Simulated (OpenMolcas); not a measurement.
# SiN2H4F (SMILES N[Si](N)F), step by step, part 2 of 4

OpenMolcas 26.06. The steps go on from the part before.

## 4. The energy along one coordinate at CASPT2(3,3)/ANO-R1 (sfX2C, RICD fitting, ipea shift 0.25 Eh, pt2 variant SS) (run 3)

step3.inp reads:

```
* FH4N2Si CASPT2
>>> EXPORT MOLCAS_PRINT=2
>>> COPY $CurrDir/step2.RasOrb $Project.RasOrb
>>> ForEach K in (1, 2, 3, 4, 5, 6, 7, 8, 9)

&gateway
  coord=$CurrDir/point$K.xyz
  basis=ANO-R1
  group=NoSym
  ricd

&seward

&rasscf
  fileorb=$Project.RasOrb
  spin=2
  nactel=3 0 0
  inactive=19
  ras2=3
  orblisting=Nothing

&caspt2
  imaginary=0.2
  frozen=8
>>> EndDo
```

On the command line:

```sh
$ export MOLCAS_MEM=1860
$ pymolcas step3.inp > step3.log
```

The program printed:

```text
--- Start Module: gateway ---

                                              &GATEWAY

                       available to each process: 1.9 GB of memory, 1 thread

++    Symmetry information:
      ---------------------

                    Character Table for C1

                             E
                    a        1  x, y, xy, Rz, z, xz, Ry, yz, Rx, I
--

++    Basis set information:
      ----------------------

      Basis set label: N.ANO-R...3S2P1D.

      Electronic valence basis set:
      ------------------
      Associated Effective Charge   7.000000 au
      Associated Actual Charge      7.000000 au
      Nuclear Model: Finite nucleus - Gaussian distribution
        Gaussian exponent, Xi/bohr**(-2):  6.28656E+08

      Shell  nPrim  nBasis  Cartesian Spherical Contaminant
         s      13       3        X
         p       8       2        X
         d       4       1                 X

      Basis set label: SI.ANO-R...4S3P1D.

      Electronic valence basis set:
      ------------------
      Associated Effective Charge  14.000000 au
      Associated Actual Charge     14.000000 au
      Nuclear Model: Finite nucleus - Gaussian distribution
        Gaussian exponent, Xi/bohr**(-2):  4.34677E+08

      Shell  nPrim  nBasis  Cartesian Spherical Contaminant
         s      16       4        X
         p      11       3        X
         d       7       1                 X

      Basis set label: N.ANO-R...3S2P1D.

      Electronic valence basis set:
      ------------------
      Associated Effective Charge   7.000000 au
      Associated Actual Charge      7.000000 au
      Nuclear Model: Finite nucleus - Gaussian distribution
        Gaussian exponent, Xi/bohr**(-2):  6.28656E+08

      Shell  nPrim  nBasis  Cartesian Spherical Contaminant
         s      13       3        X
         p       8       2        X
         d       4       1                 X

      Basis set label: F.ANO-R...3S2P1D.

      Electronic valence basis set:
      ------------------
      Associated Effective Charge   9.000000 au
      Associated Actual Charge      9.000000 au
      Nuclear Model: Finite nucleus - Gaussian distribution
        Gaussian exponent, Xi/bohr**(-2):  5.35469E+08

      Shell  nPrim  nBasis  Cartesian Spherical Contaminant
         s      13       3        X
         p       8       2        X
         d       4       1                 X

      Basis set label: H.ANO-R...2S1P.

      Electronic valence basis set:
      ------------------
      Associated Effective Charge   1.000000 au
      Associated Actual Charge      1.000000 au
      Nuclear Model: Finite nucleus - Gaussian distribution
        Gaussian exponent, Xi/bohr**(-2):  2.12482E+09

      Shell  nPrim  nBasis  Cartesian Spherical Contaminant
         s       7       2        X
         p       4       1        X
--

++    Molecular structure info:
      -------------------------

                    ************************************************
                    **** Cartesian Coordinates / bohr, angstrom ****
                    ************************************************

     Center  Label                x              y              z                     x              y              z
        1      N1              -1.288621       1.750742      -0.721883             -0.681909       0.926453      -0.382004
        2      SI2              0.977366      -0.039117      -1.098498              0.517200      -0.020700      -0.581300
        3      N3               1.474553      -1.499120       1.720974              0.780300      -0.793300       0.910700
[... 4 lines of this table left out ...]
        8      H8               0.020976      -2.158634       2.765047              0.011100      -1.142300       1.463200

                    ***************************************
                    *    InterNuclear Distances / bohr    *
                    ***************************************

               1 N1            2 SI2           3 N3            4 F4            5 H5            6 H6
    1 N1       0.000000
    2 SI2      2.912067        0.000000
    3 N3       4.915718        3.213755        0.000000
    4 F4       4.676319        3.045205        5.307162        0.000000
    5 H5       1.904794        4.187539        6.672433        4.935891        0.000000
    6 H6       1.904322        4.183812        5.427798        6.485084        3.147968        0.000000
    7 H7       6.666919        4.511340        1.900038        6.308774        8.382266        7.121402
    8 H8       5.399718        4.509325        1.907337        6.164041        7.116387        5.806034

               7 H7            8 H8
    7 H7       0.000000
    8 H8       3.168607        0.000000

                    *******************************************
                    *    InterNuclear Distances / angstrom    *
                    *******************************************

               1 N1            2 SI2           3 N3            4 F4            5 H5            6 H6
    1 N1       0.000000
    2 SI2      1.541000        0.000000
    3 N3       2.601286        1.700646        0.000000
    4 F4       2.474601        1.611453        2.808429        0.000000
    5 H5       1.007974        2.215950        3.530899        2.611961        0.000000
    6 H6       1.007724        2.213978        2.872267        3.431759        1.665833        0.000000
    7 H7       3.527982        2.387298        1.005457        3.338459        4.435704        3.768483
    8 H8       2.857408        2.386232        1.009320        3.261870        3.765830        3.072421

[... 150 lines left out ...]
      Convergence after 20 iterations
[... 12 lines left out ...]
      conf/sym  111     Coeff  Weight
[... 14 lines left out ...]
      RASSCF energy for state  1                   -500.51020517
[... 42 lines left out ...]
      Dipole Moment (debye):
[... 123 lines left out ...]
      Imaginary shift                            0.20
[... 51 lines left out ...]
      Total energy:            -501.1128218638
[... 300 lines left out ...]
                                         RASSCF iterations: Energy and convergence statistics
[... 21 lines left out ...]
      energy=    -500.534213
[... 11 lines left out ...]
++    Final optimization conditions:
[... 17 lines left out ...]
      Von Neumann Entropy (Root   1) =  0.56425
[... 110 lines left out ...]
 ###    WARNING: User changed nr of frozen orbitals.                         ###
[... 89 lines left out ...]
      Reference energy:        -500.5342130091
[... 238 lines left out ...]
      Nuclear repulsion energy =  170.49591381
[... 88 lines left out ...]
      printout of CI-coefficients larger than  0.05 for root  1
[... 9 lines left out ...]
      *                                                    Final results                                                     *
[... 19 lines left out ...]
::    RASSCF root number  1 Total energy:   -500.52402194
[... 98 lines left out ...]
      Spin density orbitals for root   1 are written to the SPDORB.1 file
[... 99 lines left out ...]
  FINAL CASPT2 RESULT:
[... 27 lines left out ...]
::    CASPT2 Root  1     Total energy:   -501.12632877
[... 299 lines left out ...]
      Note: transformation to natural orbitals
[... 9 lines left out ...]
      Natural orbitals and occupation numbers for root  1
[... 20 lines left out ...]
      Final state energy(ies):
[... 100 lines left out ...]
      Natural orbitals for root   1 are written to the RASORB.1 file
[... 72 lines left out ...]
 Compute H0 matrices for state    1
[... 34 lines left out ...]
      Reference weight:           0.85216
[... 309 lines left out ...]
      Convergence after 17 iterations
[... 12 lines left out ...]
      conf/sym  111     Coeff  Weight
[... 18 lines left out ...]
      RASSCF energy for state  1                   -500.43608462
[... 42 lines left out ...]
      Dipole Moment (debye):
[... 123 lines left out ...]
      Imaginary shift                            0.20
[... 49 lines left out ...]
      Total energy:            -501.0342320259
[... 300 lines left out ...]
                                         RASSCF iterations: Energy and convergence statistics
[... 21 lines left out ...]
      energy=    -500.427400
[... 11 lines left out ...]
++    Final optimization conditions:
[... 17 lines left out ...]
      Von Neumann Entropy (Root   1) =  0.77085
[... 110 lines left out ...]
 ###    WARNING: User changed nr of frozen orbitals.                         ###
[... 87 lines left out ...]
      Reference energy:        -500.4273995479
[... 239 lines left out ...]
      Nuclear repulsion energy =  146.82531984
[... 88 lines left out ...]
      printout of CI-coefficients larger than  0.05 for root  1
[... 9 lines left out ...]
      *                                                    Final results                                                     *
[... 19 lines left out ...]
::    RASSCF root number  1 Total energy:   -500.42997300
[... 99 lines left out ...]
      Spin density orbitals for root   1 are written to the SPDORB.1 file
[... 97 lines left out ...]
  FINAL CASPT2 RESULT:
[... 28 lines left out ...]
::    CASPT2 Root  1     Total energy:   -501.01238525
[... 298 lines left out ...]
      Note: transformation to natural orbitals
[... 8 lines left out ...]
      Natural orbitals and occupation numbers for root  1
[... 20 lines left out ...]
      Final state energy(ies):
[... 101 lines left out ...]
      Natural orbitals for root   1 are written to the RASORB.1 file
[... 72 lines left out ...]
 Compute H0 matrices for state    1
[... 33 lines left out ...]
      Reference weight:           0.85729
[... 314 lines left out ...]
      Convergence after 13 iterations
[... 12 lines left out ...]
      conf/sym  111     Coeff  Weight
[... 14 lines left out ...]
      RASSCF energy for state  1                   -500.43030596
[... 42 lines left out ...]
      Dipole Moment (debye):
[... 46 lines left out ...]
++    Natural Bond Order analysis
      ---------------------------
      Based on LoProp computed density
      -------------------------------------------------------------------------------------
      Atom A       Atom B       Bond Order
      -------------------------------------------------------------------------------------
      NBO located      0.998 non-bonded electrons on atom N1
      NBO located      0.995 non-bonded electrons on atom SI2
      NBO located      0.997 non-bonded electrons on atom SI2
      NBO located      1.000 non-bonded electrons on atom SI2
      NBO located      0.999 non-bonded electrons on atom SI2
      NBO located      1.000 non-bonded electrons on atom SI2
      NBO located      0.996 non-bonded electrons on atom N3
      NBO located      0.903 non-bonded electrons on atom N3
      NBO located      1.000 non-bonded electrons on atom F4
      NBO located      1.011 non-bonded electrons on atom F4
      The remaining   12.883 electrons are to be considered as diffuse
--

--

      Average orbitals are written to the RASORB file
      Natural orbitals for root   1 are written to the RASORB.1 file
      Spin density orbitals for root   1 are written to the SPDORB.1 file

--- Stop Module: rasscf /rc=_RC_ALL_IS_WELL_ ---
--- Module rasscf spent 2 seconds ---

--- Start Module: caspt2 ---

                                              &CASPT2

                       available to each process: 1.9 GB of memory, 1 thread

 ###############################################################################
 ###    WARNING: User changed nr of frozen orbitals.                         ###
 ###############################################################################

++    Wave function specifications:
      -----------------------------

      Number of closed shell electrons          22
      Number of electrons in active shells       3
      Max number of holes in RAS1 space          0
      Max number of electrons in RAS3 space      0
      Number of inactive orbitals               11
      Number of active orbitals                  3
      Number of secondary orbitals              58
      Spin quantum number                      0.5
      State symmetry                             1
      Number of CSFs                             8
      Number of CASSCF root(s) available         1
      CASPT2 state passed to geometry opt.       1
      A file JOBMIX will be created
      This is a CASSCF or RASSCF reference function
--

++    Orbital specifications:
      -----------------------

      Symmetry species                           1
                                                 a
      Frozen orbitals                            8
      Inactive orbitals                         11
      Active orbitals                            3
      Secondary orbitals                        58
      Deleted orbitals                           0
      Number of basis functions                 80
--

++    CASPT2 specifications:
      ----------------------

      Type of calculation                        SS-CASPT2
      Fock operator                              state-specific
      IPEA shift                                 0.25
      Real shift                                 0.00
      Imaginary shift                            0.20
      The input orbitals will be transformed to quasi-canonical
--

--------------------------------------------------------------------------------
 Estimated memory requirements:
  POLY3 :                   250248
  RHS:                      496588
  SIGMA :                   475852
  PRPCTL:                        0
 Available workspace:    232485872

++ CASPT2 computation for group   1

********************************************************************************
 Multi-State initialization phase begins for group   1
--------------------------------------------------------------------------------
********************************************************************************
 Compute H0 matrices for state    1
--------------------------------------------------------------------------------
--------------------------------------------------------------------------------
 H0 matrices have been computed.

********************************************************************************
  CASPT2 EQUATION SOLUTION
--------------------------------------------------------------------------------

  Total nr of CASPT2 parameters:
   Before reduction:      365040
   After  reduction:      355277

 Variance of |WF0>:       2.4375948703

 The contributions to the second order correlation energy in atomic units.
-----------------------------------------------------------------------------------------------------------------------------
  IT.      VJTU        VJTI        ATVX        AIVX        VJAI        BVAT        BJAT        BJAI        TOTAL       RNORM
-----------------------------------------------------------------------------------------------------------------------------
   1    -0.000001   -0.000253   -0.000003   -0.010747   -0.018696   -0.008068   -0.056141   -0.484099   -0.578010    0.002550
   2    -0.000001   -0.000260   -0.000003   -0.010787   -0.018751   -0.008129   -0.056206   -0.484210   -0.578348    0.000320
   3    -0.000002   -0.000261   -0.000003   -0.010786   -0.018750   -0.008128   -0.056201   -0.484204   -0.578337    0.000058
   4    -0.000002   -0.000261   -0.000003   -0.010786   -0.018749   -0.008128   -0.056200   -0.484202   -0.578331    0.000010
   5    -0.000002   -0.000261   -0.000003   -0.010786   -0.018749   -0.008128   -0.056200   -0.484202   -0.578332    0.000001
-----------------------------------------------------------------------------------------------------------------------------

  FINAL CASPT2 RESULT:

      Reference energy:        -500.4303059579
      E2 (Non-variational):      -0.5783317600
      Shift correction:          -0.0022940296
      E2 (Variational):          -0.5806257896
      Total energy:            -501.0109317474
      Residual norm:              0.0000001582
      Reference weight:           0.85742

      Contributions to the CASPT2 correlation energy
      Active & Virtual Only:         -0.0081310007
      One Inactive Excited:          -0.0669879588
      Two Inactive Excited:          -0.5032128005

++ Denominators, etc.
--------------------------------------------------------------------------------------------------------------
 Report on small energy denominators, large coefficients, and large energy contributions.
CASE  SYMM ACTIVE-MIX  NON-ACTIVE INDICES          DENOMINATOR     RHS VALUE       COEFFICIENT     CONTRIBUTION
AIVX     1  Mu1.0004  In1.011 Se1.037               2.18069521      0.05722429     -0.02580170     -0.00147648
AIVX     1  Mu1.0004  In1.011 Se1.060               3.49086001      0.08873976     -0.02511740     -0.00222891
BVATP    1  Mu1.0002  Se1.028 Se1.028               1.35851264      0.03710595     -0.02693512     -0.00099945
[... 7 lines of this table left out ...]
BJAIM    1  Se1.039 In1.013 Se1.041 In1.019         2.85868248      0.07821720     -0.02721713     -0.00212885
--

   (Skipping property calculation,
    use PROP keyword to activate)
--

  Total CASPT2 energies:
::    CASPT2 Root  1     Total energy:   -501.01093175

  A NEW JOBIPH FILE NAMED 'JOBMIX' IS PREPARED.
********************************************************************************
--- Stop Module: caspt2 /rc=_RC_ALL_IS_WELL_ ---

>>> END FOREACH

.##################.
.# Happy landing! #.
.##################.

    Timing: Wall=70.23 User=63.91 System=6.18
```

Wall time 71 s (1 thread of Intel Xeon Platinum 8375C at 2.90GHz (Ice Lake), shared host); peak memory 0.087 GiB.

The scan, from its lowest point:

```
Si2–N1 (Å)  energy (kJ/mol)
     1.541             63.1
     1.712              0.0
     1.883             27.7
     2.140            130.2
     2.482            269.5
     2.910            324.3
     3.424            326.8
     4.109            328.4
     5.136            330.7
```

[end of part 2 of 4]
